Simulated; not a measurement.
# B: one candidate structure, part 2 of 4

Aim: relax B from this start, samarium (9R) type (R-3m, No. 166), and see where it ends.

DFT r2SCAN, scalar-relativistic, plane waves, PAW.

## (3) Rough relaxation on the coarse mesh

The input, input.yaml:

```yaml
crystal:
  lattice:
    - [1.1328233616, 0.6540358727, 5.4748642246]
    - [-1.1328233616, 0.6540358727, 5.4748642246]
    - [0.0, -1.3080717455, 5.4748642246]
  atoms:
    - { symbol: B, position: [0.0, 0.0, 0.0] }
    - { symbol: B, position: [0.22222, 0.22222, 0.22222] }
    - { symbol: B, position: [0.77778, 0.77778, 0.77778] }
basis:
  ecutwfc: 500
kpoints:
  mp_grid: { grid: [9, 9, 9] }
hamiltonian:
  xc: r2scan
scf:
  occupations: { method: gaussian, width: 0.1 }
  lower_state_search: "off"
output:
  forces: true
  stress: true
  eigenvalues: true
relax:
  adjacent_minimum: "off"
  f_tol: 0.04
  max_steps: 70
  cell: { stress_tol: 0.4 }
```

Standard output:

```text
Warning: RAYON_NUM_THREADS=1 ignored (pool sized by the plan → 1); use --threads N
basis.fft_grid_basis auto: the FFT boxes are laid along the combinations [[1, 0, -1], [0, 1, -1], [0, 0, 1]] of the cell's own vectors, 2.266, 2.266 and 5.629 Å long. The dense box has 18×18×45 points. Along the cell's own vectors, as sized, it would have 45×45×45, 6.25 times as many. Of the 12 symmetry operations that the crystal satisfies within crystal.symmetry.tolerance (time reversal apart; of a slab, those that keep its plane) the dense box along the cell's own vectors carries 12, and the one as laid loses 8 of those. basis.fft_grid_basis: typed keeps the cell's own vectors: state it where this run's energies or levels are differenced outside the engine with another run's, or held beside a run that keeps those vectors.
Engine: dft, x86_64-unknown-linux-gnu
Pseudopotentials: kind: paw
Pseudopotential: B, paw, valence charge 3, recommended cutoff 500 eV (meta_gga), B.paw
Functional definition: r2SCAN
  parameter k0 = 0.174
  parameter k1 = 0.065
  parameter a1 = 4.9479
  exchange = r2scan_x(k0 = k0, k1 = k1, a1 = a1)
  correlation = r2scan_c
Crystal: 3 atoms, lattice volume = 24.338 Å³
Basis set: ecut = 500 eV, 595 PW (Γ), FFT grids on a1−a3, a2−a3, a3, exchange–correlation on 72×72×180 points (64 copies of the dense FFT grid, shifted against one another)
Bands: 9, of which v1, the nominal top of the filled ones, is band 5 counted from 1 (4 counted from 0)
Symmetry: 12 space group operations
Space group: R-3m (ITA 166), of the structure as read, at distance tolerance 2.9e-5 Å
k-points: 85 of 729
Non-local potential: B, projectors of the file, l = 0: 2, l = 1: 2, l = 2: 1
PAW form: soft (Blöchl's): semilocal exchange-correlation on the pseudo side does not see the compensation charge
PAW frozen core: B, regenerated for the run's functional (the file was generated under x = pbe(κ = 0.804, μ = 0.2195149727645171), c = pbe(β = 0.06672455060314922))
PAW one-centre angular grid: B, 302 points (default); XC on 160 Gauss nodes
Initial density: superposition of atomic densities (neutral atoms: chi_scale 0, normalization atom), corrected by the library's trained network
Initial wavefunctions: pseudopotential atomic-orbital guess
Functional: x = r2scan, c = r2scan; τ floored in thin density (d = 2e-4 eV/Å³)
SCF iter   1: F=-463.656792 eV  HF=-463.634535 eV  |F-HF|=2.23e-2  |Δ(HF+E_count)|=         —  Δρ=7.66e-3  dr2=2.50e-2  dr2_τ=8.21e-2  ethr=1.77e-3  ⟨swp⟩=4.9  Hψ=4800  notcnv=0
preconditioner: auto → none  [metal: Δε(μ)=0.064 eV  Ē_g=11.461 eV  σ=0.100 eV  W_gap=0.35  n_scr=4 (ndim 8)  ℏωp=22.6 eV  f_vac=0.000  D(μ)=0.77/eV (n_scr^D=4)  sad-step TF]
SCF iter   2: F=-463.670595 eV  HF=-463.673593 eV  |F-HF|=3.00e-3  |Δ(HF+E_count)|=   3.91e-2  Δρ=5.37e-3  dr2=7.49e-3  dr2_τ=4.91e-5  ethr=2.78e-4  ⟨swp⟩=2.9  Hψ=2151  notcnv=0  defer=48
SCF iter   3: F=-463.664693 eV  HF=-463.675101 eV  |F-HF|=1.04e-2  |Δ(HF+E_count)|=   1.51e-3  Δρ=2.93e-3  dr2=1.15e-2  dr2_τ=1.04e-4  ethr=8.33e-5  ⟨swp⟩=2.1  Hψ=1098  notcnv=0  defer=48
SCF iter   4: F=-463.673169 eV  HF=-463.673251 eV  |F-HF|=8.19e-5  |Δ(HF+E_count)|=   1.85e-3  Δρ=1.01e-3  dr2=2.91e-4  dr2_τ=6.44e-6  ethr=8.33e-5  ⟨swp⟩=1.8  Hψ=848  notcnv=0  defer=48
SCF iter   5: F=-463.673300 eV  HF=-463.673299 eV  |F-HF|=8.66e-7  |Δ(HF+E_count)|=   4.79e-5  Δρ=2.11e-4  dr2=8.46e-6  dr2_τ=1.48e-7  ethr=3.23e-6  ⟨swp⟩=2.7  Hψ=1136  notcnv=0  defer=48
SCF iter   6: F=-463.673302 eV  HF=-463.673302 eV  |F-HF|=7.93e-8  |Δ(HF+E_count)|=   2.60e-6  Δρ=3.03e-5  dr2=1.83e-7  dr2_τ=6.01e-9  ethr=9.40e-8  ⟨swp⟩=2.2  Hψ=1124  notcnv=0  defer=48
SCF iter   7: F=-463.673302 eV  HF=-463.673302 eV  |F-HF|=1.72e-8  |Δ(HF+E_count)|=   1.16e-7  Δρ=1.03e-5  dr2=1.59e-8  dr2_τ=2.66e-10  ethr=1.11e-9  ⟨swp⟩=6.3  Hψ=3832  notcnv=0
SCF 1 converged in 7 iterations: F = -463.673302 eV  dr2 = 1.59e-8
relax step   1: F+E_penalty+E_count = -463.67330197 eV  Δ(F+E_penalty+E_count) = +0.000e0 eV  max|allowed force component| = 3.889e-1 eV/Å  Δτ_max = 0.0000 Å  P = -42.934 GPa  Ω = 24.338 Å³  (7 SCF iters, dr2 threshold 1.00e-7 eV, accepted)
[... from here on, the SCF cycles and remarks between the steps are left out ...]
relax step   2: F+E_penalty+E_count = -464.47492375 eV  Δ(F+E_penalty+E_count) = -8.016e-1 eV  max|allowed force component| = 5.299e-1 eV/Å  Δτ_max = 0.0163 Å  P = -33.399 GPa  Ω = 21.128 Å³  energy of the carried Pulay correction = +3.925e-4 eV  (7 SCF iters, dr2 threshold 3.00e-7 eV, accepted)
relax step   3: F+E_penalty+E_count = -464.92145627 eV  Δ(F+E_penalty+E_count) = -4.465e-1 eV  max|allowed force component| = 2.624e-1 eV/Å  Δτ_max = 0.0526 Å  P = -5.163 GPa  Ω = 18.118 Å³  energy of the carried Pulay correction = +8.146e-4 eV  (6 SCF iters, dr2 threshold 3.00e-7 eV, accepted)
relax step   4: F+E_penalty+E_count = -464.93640378 eV  Δ(F+E_penalty+E_count) = -1.495e-2 eV  max|allowed force component| = 1.034e-1 eV/Å  Δτ_max = 0.0332 Å  P = +3.643 GPa  Ω = 17.609 Å³  energy of the carried Pulay correction = +8.921e-4 eV  (6 SCF iters, dr2 threshold 3.00e-7 eV, accepted)
relax step   5: F+E_penalty+E_count = -464.94645584 eV  Δ(F+E_penalty+E_count) = -1.005e-2 eV  max|allowed force component| = 1.355e-1 eV/Å  Δτ_max = 0.0164 Å  P = +2.477 GPa  Ω = 17.752 Å³  energy of the carried Pulay correction = +8.702e-4 eV  (5 SCF iters, dr2 threshold 3.00e-7 eV, accepted)
relax step   6: F+E_penalty+E_count = -465.04647124 eV  Δ(F+E_penalty+E_count) = -1.000e-1 eV  max|allowed force component| = 1.663e-1 eV/Å  Δτ_max = 0.0425 Å  P = +4.817 GPa  Ω = 17.759 Å³  energy of the carried Pulay correction = +8.691e-4 eV  (6 SCF iters, dr2 threshold 3.00e-7 eV, accepted)
relax step   7: F+E_penalty+E_count = -465.26070451 eV  Δ(F+E_penalty+E_count) = -2.142e-1 eV  max|allowed force component| = 1.165e-1 eV/Å  Δτ_max = 0.0647 Å  P = +9.409 GPa  Ω = 17.851 Å³  energy of the carried Pulay correction = +8.551e-4 eV  (6 SCF iters, dr2 threshold 3.00e-7 eV, accepted)
relax step   8: F+E_penalty+E_count = -465.36804858 eV  Δ(F+E_penalty+E_count) = -1.073e-1 eV  max|allowed force component| = 8.288e-2 eV/Å  Δτ_max = 0.0357 Å  P = +6.215 GPa  Ω = 18.439 Å³  energy of the carried Pulay correction = +7.669e-4 eV  (7 SCF iters, dr2 threshold 3.00e-7 eV, accepted)
relax step   9: F+E_penalty+E_count = -465.43107994 eV  Δ(F+E_penalty+E_count) = -6.303e-2 eV  max|allowed force component| = 1.580e-1 eV/Å  Δτ_max = 0.0051 Å  P = -1.371 GPa  Ω = 19.211 Å³  energy of the carried Pulay correction = +6.546e-4 eV  (6 SCF iters, dr2 threshold 3.00e-7 eV, accepted)
relax step  10: F+E_penalty+E_count = -465.50223525 eV  Δ(F+E_penalty+E_count) = -7.116e-2 eV  max|allowed force component| = 1.382e-2 eV/Å  Δτ_max = 0.0168 Å  P = -0.465 GPa  Ω = 19.395 Å³  energy of the carried Pulay correction = +6.285e-4 eV  (6 SCF iters, dr2 threshold 3.00e-7 eV, accepted)
relax step  11: F+E_penalty+E_count = -465.59031767 eV  Δ(F+E_penalty+E_count) = -8.808e-2 eV  max|allowed force component| = 3.016e-1 eV/Å  Δτ_max = 0.0051 Å  P = +2.065 GPa  Ω = 19.479 Å³  energy of the carried Pulay correction = +6.165e-4 eV  (7 SCF iters, dr2 threshold 3.00e-7 eV, accepted)
relax step  12: F+E_penalty+E_count = -465.77860751 eV  Δ(F+E_penalty+E_count) = -1.883e-1 eV  max|allowed force component| = 3.325e-1 eV/Å  Δτ_max = 0.0280 Å  P = +3.790 GPa  Ω = 19.532 Å³  energy of the carried Pulay correction = +6.091e-4 eV  (7 SCF iters, dr2 threshold 3.00e-7 eV, accepted)
relax step  13: F+E_penalty+E_count = -465.89972113 eV  Δ(F+E_penalty+E_count) = -1.211e-1 eV  max|allowed force component| = 2.737e-2 eV/Å  Δτ_max = 0.0480 Å  P = +10.091 GPa  Ω = 19.417 Å³  energy of the carried Pulay correction = +6.253e-4 eV  (7 SCF iters, dr2 threshold 3.00e-7 eV, accepted)
relax step  14: F+E_penalty+E_count = -465.95628365 eV  Δ(F+E_penalty+E_count) = -5.656e-2 eV  max|allowed force component| = 8.106e-2 eV/Å  Δτ_max = 0.0089 Å  P = -0.170 GPa  Ω = 20.449 Å³  energy of the carried Pulay correction = +4.828e-4 eV  (7 SCF iters, dr2 threshold 3.00e-7 eV, accepted)
relax step  15: F+E_penalty+E_count = -465.98517740 eV  Δ(F+E_penalty+E_count) = -2.889e-2 eV  max|allowed force component| = 9.709e-2 eV/Å  Δτ_max = 0.0596 Å  P = +1.837 GPa  Ω = 20.737 Å³  energy of the carried Pulay correction = +4.441e-4 eV  (8 SCF iters, dr2 threshold 3.00e-7 eV, accepted)
relax step  16: F+E_penalty+E_count = -466.02952048 eV  Δ(F+E_penalty+E_count) = -4.434e-2 eV  max|allowed force component| = 3.944e-1 eV/Å  Δτ_max = 0.0005 Å  P = +0.991 GPa  Ω = 21.153 Å³  energy of the carried Pulay correction = +3.892e-4 eV  (8 SCF iters, dr2 threshold 3.00e-7 eV, accepted)
relax step  17: F+E_penalty+E_count = -466.26000009 eV  Δ(F+E_penalty+E_count) = -2.305e-1 eV  max|allowed force component| = 6.967e-1 eV/Å  Δτ_max = 0.0534 Å  P = -1.152 GPa  Ω = 21.379 Å³  energy of the carried Pulay correction = +3.598e-4 eV  (9 SCF iters, dr2 threshold 3.00e-7 eV, accepted)
relax step  18: F+E_penalty+E_count = -466.53684122 eV  Δ(F+E_penalty+E_count) = -2.768e-1 eV  max|allowed force component| = 3.985e-1 eV/Å  Δτ_max = 0.0762 Å  P = +5.234 GPa  Ω = 21.283 Å³  energy of the carried Pulay correction = +3.723e-4 eV  (9 SCF iters, dr2 threshold 3.00e-7 eV, accepted)
relax step  19: F+E_penalty+E_count = -466.66431195 eV  Δ(F+E_penalty+E_count) = -1.275e-1 eV  max|allowed force component| = 1.844e-3 eV/Å  Δτ_max = 0.0873 Å  P = +4.740 GPa  Ω = 21.764 Å³  energy of the carried Pulay correction = +3.104e-4 eV  (13 SCF iters, dr2 threshold 3.00e-7 eV, accepted)
relax step  20: F+E_penalty+E_count = -466.72930102 eV  Δ(F+E_penalty+E_count) = -6.499e-2 eV  max|allowed force component| = 1.444e-2 eV/Å  Δτ_max = 0.0012 Å  P = +3.791 GPa  Ω = 22.252 Å³  energy of the carried Pulay correction = +2.489e-4 eV  (9 SCF iters, dr2 threshold 3.00e-7 eV, accepted)
relax step  21: F+E_penalty+E_count = -466.77423293 eV  Δ(F+E_penalty+E_count) = -4.493e-2 eV  max|allowed force component| = 6.444e-2 eV/Å  Δτ_max = 0.0082 Å  P = +3.847 GPa  Ω = 22.630 Å³  energy of the carried Pulay correction = +2.022e-4 eV  (11 SCF iters, dr2 threshold 3.00e-7 eV, accepted)
relax step  22: F+E_penalty+E_count = -466.78180832 eV  Δ(F+E_penalty+E_count) = -7.575e-3 eV  max|allowed force component| = 2.550e-3 eV/Å  Δτ_max = 0.0111 Å  P = +2.205 GPa  Ω = 22.908 Å³  energy of the carried Pulay correction = +1.683e-4 eV  (10 SCF iters, dr2 threshold 3.00e-7 eV, accepted)
relax step  23: F+E_penalty+E_count = -466.78392935 eV  Δ(F+E_penalty+E_count) = -2.121e-3 eV  max|allowed force component| = 2.468e-4 eV/Å  Δτ_max = 0.0005 Å  P = +0.064 GPa  Ω = 23.201 Å³  energy of the carried Pulay correction = +1.330e-4 eV  (9 SCF iters, dr2 threshold 3.00e-7 eV, accepted)
relax step  24: F+E_penalty+E_count = -467.12075157 eV  Δ(F+E_penalty+E_count) = -3.368e-1 eV  max|allowed force component| = 2.850e-3 eV/Å  Δτ_max = 0.0000 Å  P = +5.748 GPa  Ω = 23.201 Å³  stress off target by 1.98e1 GPa  SCF on the basis re-selected at this cell (its energy is not comparable with the rows above)  (10 SCF iters)
relax step  25: F+E_penalty+E_count = -467.19268885 eV  Δ(F+E_penalty+E_count) = -7.194e-2 eV  max|allowed force component| = 1.256e-4 eV/Å  Δτ_max = 0.0005 Å  P = +4.077 GPa  Ω = 23.901 Å³  energy of the carried Pulay correction = -7.743e-5 eV  (10 SCF iters, dr2 threshold 3.00e-7 eV, accepted)
relax step  26: F+E_penalty+E_count = -467.24672496 eV  Δ(F+E_penalty+E_count) = -5.404e-2 eV  max|allowed force component| = 2.792e-4 eV/Å  Δτ_max = 0.0000 Å  P = +2.943 GPa  Ω = 24.596 Å³  energy of the carried Pulay correction = -1.535e-4 eV  (7 SCF iters, dr2 threshold 3.00e-7 eV, accepted)
relax step  27: F+E_penalty+E_count = -467.29053073 eV  Δ(F+E_penalty+E_count) = -4.381e-2 eV  max|allowed force component| = 2.307e-3 eV/Å  Δτ_max = 0.0008 Å  P = +2.280 GPa  Ω = 25.286 Å³  energy of the carried Pulay correction = -2.284e-4 eV  (9 SCF iters, dr2 threshold 3.00e-7 eV, accepted)
relax step  28: F+E_penalty+E_count = -467.33170510 eV  Δ(F+E_penalty+E_count) = -4.117e-2 eV  max|allowed force component| = 1.648e-2 eV/Å  Δτ_max = 0.0063 Å  P = +2.771 GPa  Ω = 25.849 Å³  energy of the carried Pulay correction = -2.946e-4 eV  (11 SCF iters, dr2 threshold 3.00e-7 eV, accepted)
relax step  29: F+E_penalty+E_count = -467.36274675 eV  Δ(F+E_penalty+E_count) = -3.104e-2 eV  max|allowed force component| = 8.589e-4 eV/Å  Δτ_max = 0.0060 Å  P = +2.362 GPa  Ω = 26.510 Å³  energy of the carried Pulay correction = -3.664e-4 eV  (11 SCF iters, dr2 threshold 3.00e-7 eV, accepted)
relax step  30: F+E_penalty+E_count = -467.38264082 eV  Δ(F+E_penalty+E_count) = -1.989e-2 eV  max|allowed force component| = 7.967e-3 eV/Å  Δτ_max = 0.0048 Å  P = +0.846 GPa  Ω = 27.281 Å³  energy of the carried Pulay correction = -4.437e-4 eV  (10 SCF iters, dr2 threshold 3.00e-7 eV, accepted)
relax step  31: F+E_penalty+E_count = -467.38731913 eV  Δ(F+E_penalty+E_count) = -4.678e-3 eV  max|allowed force component| = 7.453e-2 eV/Å  Δτ_max = 0.0494 Å  P = +0.734 GPa  Ω = 27.913 Å³  energy of the carried Pulay correction = -5.110e-4 eV  (15 SCF iters, dr2 threshold 3.00e-7 eV, accepted)
relax step  32: F+E_penalty+E_count = -467.39805250 eV  Δ(F+E_penalty+E_count) = -1.073e-2 eV  max|allowed force component| = 1.319e-2 eV/Å  Δτ_max = 0.0324 Å  P = +0.193 GPa  Ω = 28.607 Å³  energy of the carried Pulay correction = -5.827e-4 eV  (10 SCF iters, dr2 threshold 3.00e-7 eV, accepted)
relax step  33: F+E_penalty+E_count = -467.39864886 eV  Δ(F+E_penalty+E_count) = -5.964e-4 eV  max|allowed force component| = 1.279e-3 eV/Å  Δτ_max = 0.0111 Å  P = -0.067 GPa  Ω = 28.820 Å³  energy of the carried Pulay correction = -6.040e-4 eV  (12 SCF iters, dr2 threshold 3.00e-7 eV, accepted)
relax step  34: F+E_penalty+E_count = -467.41161362 eV  Δ(F+E_penalty+E_count) = -1.296e-2 eV  max|allowed force component| = 1.331e-3 eV/Å  Δτ_max = 0.0000 Å  P = +0.396 GPa  Ω = 28.820 Å³  stress off target by 1.22e0 GPa  SCF on the basis re-selected at this cell (its energy is not comparable with the rows above)  (8 SCF iters)
relax step  35: F+E_penalty+E_count = -467.41468013 eV  Δ(F+E_penalty+E_count) = -3.067e-3 eV  max|allowed force component| = 1.010e-3 eV/Å  Δτ_max = 0.0001 Å  P = +0.985 GPa  Ω = 29.425 Å³  energy of the carried Pulay correction = -5.514e-5 eV  (6 SCF iters, dr2 threshold 3.00e-7 eV, accepted)
relax step  36: F+E_penalty+E_count = -467.41565886 eV  Δ(F+E_penalty+E_count) = -9.787e-4 eV  max|allowed force component| = 1.383e-3 eV/Å  Δτ_max = 0.0038 Å  P = +0.145 GPa  Ω = 29.897 Å³  energy of the carried Pulay correction = -1.042e-4 eV  (9 SCF iters, dr2 threshold 3.00e-7 eV, accepted)
relax step  37: F+E_penalty+E_count = -467.41571392 eV  Δ(F+E_penalty+E_count) = -5.506e-5 eV  max|allowed force component| = 6.081e-4 eV/Å  Δτ_max = 0.0012 Å  P = +0.001 GPa  Ω = 30.051 Å³  energy of the carried Pulay correction = -1.228e-4 eV  (9 SCF iters, accepted)
relax step  38: F+E_penalty+E_count = -467.41589069 eV  Δ(F+E_penalty+E_count) = -1.768e-4 eV  max|allowed force component| = 6.076e-4 eV/Å  Δτ_max = 0.0000 Å  P = +0.008 GPa  Ω = 30.051 Å³  stress off target by 3.94e-2 GPa  SCF on the basis re-selected at this cell (its energy is not comparable with the rows above)  (4 SCF iters)
basis re-selected at this cell: Δ(F+E_penalty+E_count) = -1.768e-4 eV, ΔP = +0.006 GPa vs the last step (what re-selecting the basis moved, of the pressure what is left beyond the Pulay correction that the steps carried, after the strain that the cell walked since its last selection, with what the two solves' SCF thresholds leave and, on support functions, any second-order correction that the steps lacked; it is no measure of the basis error at this ecutwfc). This SCF's stress stands 3.94e-2 GPa from its target on what of the cell is left free (relax.cell.stress_tol is 4.00e-1 GPa) and its largest allowed force component is 6.08e-4 eV/Å (relax.f_tol is 4.00e-2 eV/Å): within both
SCF converged after 4 iterations
Free energy (F): -467.415891 eV
Harris-Foulkes:  -467.415891 eV  (|F-HF|=7.84e-10)
Internal energy: -467.403012 eV  (E = F + TS)
E sigma→0 (E₀):  -467.409452 eV
Entropy (-TS):   -0.012878 eV (-4.293 meV/atom)
Fermi energy:    7.551243 eV
--- Per-component energies (eV) ---
  E_band       = -22.690967
  E_kinetic    = 152.491419
  E_local      = -241.229485  (includes V_loc(G=0)·N_el)
  E_nonlocal   = 30.925851
  E_hartree    = 80.624202
  E_xc         = -93.898274
  E_vxc        = -123.977756  (∫ρ·V_xc dr)
  E_paw        = -240.249439  (= ΣΔE_a)
  E_vpaw       = -8.446464  (= ΣTr[D̂ρ^β])
  E_aug_tail   = -0.000006  (compensation charges beyond the density's cutoff)
  E_vtau       = 6.296746  (kinetic-family band-sum trace: ∫τ·v_τ [+ j·A + Jᵃ·Aᵃ] dr)
  E_ewald      = -156.011955
  E_core_change = -0.055326  (= ΣΔE_core)
  E_smearing   = -0.012878  (= −TS)
  E_closure    = -0.000000  (closes the sum)
  Σ components = -467.415891   (vs F -467.415891, Δ=0.00e0)
--- Forces (eV/Å), atoms counted from 1 ---
  atom   1  B      0.00000000     0.00000000    -0.00000000
  atom   2  B     -0.00000000     0.00000000    -0.00060762
  atom   3  B      0.00000000    -0.00000000     0.00060762
  max |Σ_I F_I| component: 2.26e-21 eV/Å
--- Stress (GPa, compression-positive) ---
       -0.008310      -0.000000      -0.000000
       -0.000000      -0.008310      -0.000000
       -0.000000      -0.000000       0.039388
  P = ⅓ Tr σ = 0.0076 GPa (0.076 kbar)
--- Band table (eV; the first three rows and the last of 85) ---
  k-point 0: bands = ["-11.6234", "-11.5199", "-11.5191", "-1.7737", "-1.7698", "-0.9191", "8.9804", "12.2306", "12.2397"]
  k-point 1: bands = ["-11.0120", "-10.9186", "-10.9095", "-0.9301", "-0.8623", "-0.0496", "9.7504", "12.8078", "13.2165"]
  k-point 2: bands = ["-9.2040", "-9.1302", "-9.1152", "1.6484", "1.7804", "2.5394", "11.9685", "14.7713", "15.5919"]
  k-point 84: bands = ["-10.9822", "-10.9778", "-10.8800", "-1.1408", "-0.3751", "-0.3355", "10.6049", "10.7354", "15.1831"]
--- Relaxed structure (35 steps of the walk, 35 accepted, 3 SCFs on fresh bases) ---
  F+E_penalty+E_count = -467.41589069 eV   max|allowed force component| = 6.076e-4 eV/Å   (the final SCF, on the basis selected at the relaxed cell)
  cell:  # Å, volume = 30.0507 Å³
    - [0.8497284860593564, 0.4905909701278885, 12.014460396536615]
    - [-0.8497284860593564, 0.4905909701278885, 12.014460396536615]
    - [5.669848904068432e-32, -0.9811819403654993, 12.014460396532135]
  atoms:
    - { symbol: B, position: [1.4701177899882625e-19, 1.4701177899882656e-19, 1.4701177899879177e-19] }
    - { symbol: B, position: [0.2222911951285662, 0.2222911951285662, 0.2222911951285662] }
    - { symbol: B, position: [0.7777088048714339, 0.7777088048714339, 0.7777088048714339] }
```

Wall time 2.3 min (1 thread of an x86-64 CPU, shared host); peak memory 0.47 GiB.

Step by step:

| step | E - E(step 1) (eV/cell) | largest force component (eV/Å) | pressure (GPa) | volume (Å³) |
| --- | --- | --- | --- | --- |
| 1 | 0.0000 | 0.3889 | -42.93 | 24.34 |
| 2 | -0.8016 | 0.5299 | -33.40 | 21.13 |
| 3 | -1.2482 | 0.2624 | -5.16 | 18.12 |
| 4 | -1.2631 | 0.1034 | 3.64 | 17.61 |
| 5 | -1.2732 | 0.1355 | 2.48 | 17.75 |
| 6 | -1.3732 | 0.1663 | 4.82 | 17.76 |
| 7 | -1.5874 | 0.1165 | 9.41 | 17.85 |
| 8 | -1.6947 | 0.0829 | 6.22 | 18.44 |
| 9 | -1.7578 | 0.1580 | -1.37 | 19.21 |
| 10 | -1.8289 | 0.0138 | -0.47 | 19.39 |
| 11 | -1.9170 | 0.3016 | 2.07 | 19.48 |
| 12 | -2.1053 | 0.3325 | 3.79 | 19.53 |
| 13 | -2.2264 | 0.0274 | 10.09 | 19.42 |
| 14 | -2.2830 | 0.0811 | -0.17 | 20.45 |
| 15 | -2.3119 | 0.0971 | 1.84 | 20.74 |
| 16 | -2.3562 | 0.3944 | 0.99 | 21.15 |
| 17 | -2.5867 | 0.6967 | -1.15 | 21.38 |
| 18 | -2.8635 | 0.3985 | 5.23 | 21.28 |
| 19 | -2.9910 | 0.0018 | 4.74 | 21.76 |
| 20 | -3.0560 | 0.0144 | 3.79 | 22.25 |
| 21 | -3.1009 | 0.0644 | 3.85 | 22.63 |
| 22 | -3.1085 | 0.0026 | 2.20 | 22.91 |
| 23 | -3.1106 | 0.0002 | 0.06 | 23.20 |
| 24 | -3.4474 | 0.0029 | 5.75 | 23.20 |
| 25 | -3.5194 | 0.0001 | 4.08 | 23.90 |
| 26 | -3.5734 | 0.0003 | 2.94 | 24.60 |
| 27 | -3.6172 | 0.0023 | 2.28 | 25.29 |
| 28 | -3.6584 | 0.0165 | 2.77 | 25.85 |
| 29 | -3.6894 | 0.0009 | 2.36 | 26.51 |
| 30 | -3.7093 | 0.0080 | 0.85 | 27.28 |
| 31 | -3.7140 | 0.0745 | 0.73 | 27.91 |
| 32 | -3.7248 | 0.0132 | 0.19 | 28.61 |
| 33 | -3.7253 | 0.0013 | -0.07 | 28.82 |
| 34 | -3.7383 | 0.0013 | 0.40 | 28.82 |
| 35 | -3.7414 | 0.0010 | 0.98 | 29.42 |
| 36 | -3.7424 | 0.0014 | 0.14 | 29.90 |
| 37 | -3.7424 | 0.0006 | 0.00 | 30.05 |
| 38 | -3.7426 | 0.0006 | 0.01 | 30.05 |

Step 1 is the start. Steps 24, 34, 38 each repeat the geometry before them on a plane-wave basis chosen anew, so the energy can jump there without any move.

Lengths and angles in the start's conventional setting:

|  | before | after | change |
| --- | --- | --- | --- |
| a (Å) | 2.266 | 1.699 | -25.0 % |
| b (Å) | 2.266 | 1.699 | -25.0 % |
| c (Å) | 16.425 | 36.043 | +119.4 % |
| volume (Å³/atom) | 8.11 | 10.02 | +23.5 % |
| shortest distance (Å) | 2.245 | 1.699 | -24.3 % |
| space group (0.01 Å) | R-3m | R-3m | same |

Forces and stress were held to the start's 12 operations: a distortion of lower symmetry was not tested.

(Part 2 of 4 ends here.)
